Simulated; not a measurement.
# CaCd: the cost of one run

Computed with an electronic-structure code (DFT PBE, scalar-relativistic, plane waves, PAW, unless a step's input says otherwise).

## Step 1: The structure to begin with

Symmetry: Pm-3m, No. 221, cubic system. The conventional cell has a = 3.809 Å, b = 3.809 Å, c = 3.809 Å, α = 90.00°, β = 90.00°, γ = 90.00°. Ca (site symmetry m-3m) is surrounded by 8 Cd at 3.30 Å. Cd (site symmetry m-3m) has 8 Ca at 3.30 Å as nearest neighbours.

Coordinates:

```cif
data_structure
_symmetry_space_group_name_H-M 'P 1'
_symmetry_Int_Tables_number 1
_cell_length_a 3.8093
_cell_length_b 3.8093
_cell_length_c 3.8093
_cell_angle_alpha 90.000
_cell_angle_beta 90.000
_cell_angle_gamma 90.000
_cell_volume 55.27
loop_
_atom_site_label
_atom_site_type_symbol
_atom_site_fract_x
_atom_site_fract_y
_atom_site_fract_z
_atom_site_occupancy
Ca1 Ca 0.00000 0.00000 0.00000 1
Cd1 Cd 0.50000 0.50000 0.50000 1
```

The structure comes from the Materials Project (structure only).

## Step 2: A change within the space group

Against the listed cell: strain xx, yy, zz, yz, xz, xy = +3.4, +3.4, +3.4, +0.0, +0.0, +0.0 %.

input.yaml

```yaml
crystal:
  lattice:
    - [3.9401084016, 0.0, 0.0]
    - [0.0, 3.9401084016, 0.0]
    - [0.0, 0.0, 3.9401084016]
  atoms:
    - { symbol: Ca, position: [0.0, 0.0, 0.0] }
    - { symbol: Cd, position: [0.5, 0.5, 0.5] }
basis:
  ecutwfc: 420
kpoints:
  mp_grid: { grid: [12, 12, 12] }
hamiltonian:
  xc: pbe
scf:
  occupations: { method: gaussian, width: 0.1 }
output:
  forces: true
  stress: true
  eigenvalues: true
  populations: true
```

Run with:

```console
> dft run input.yaml --threads 1 --pin off --max-ram 1331MiB --backend cpu --events-out ev --progress --plain --runs-dir out
```

Q: Estimate wall time and peak memory on 1 thread of Arm Neoverse N1, shared host.

About 9.9 s, with a peak of 0.36 GiB.
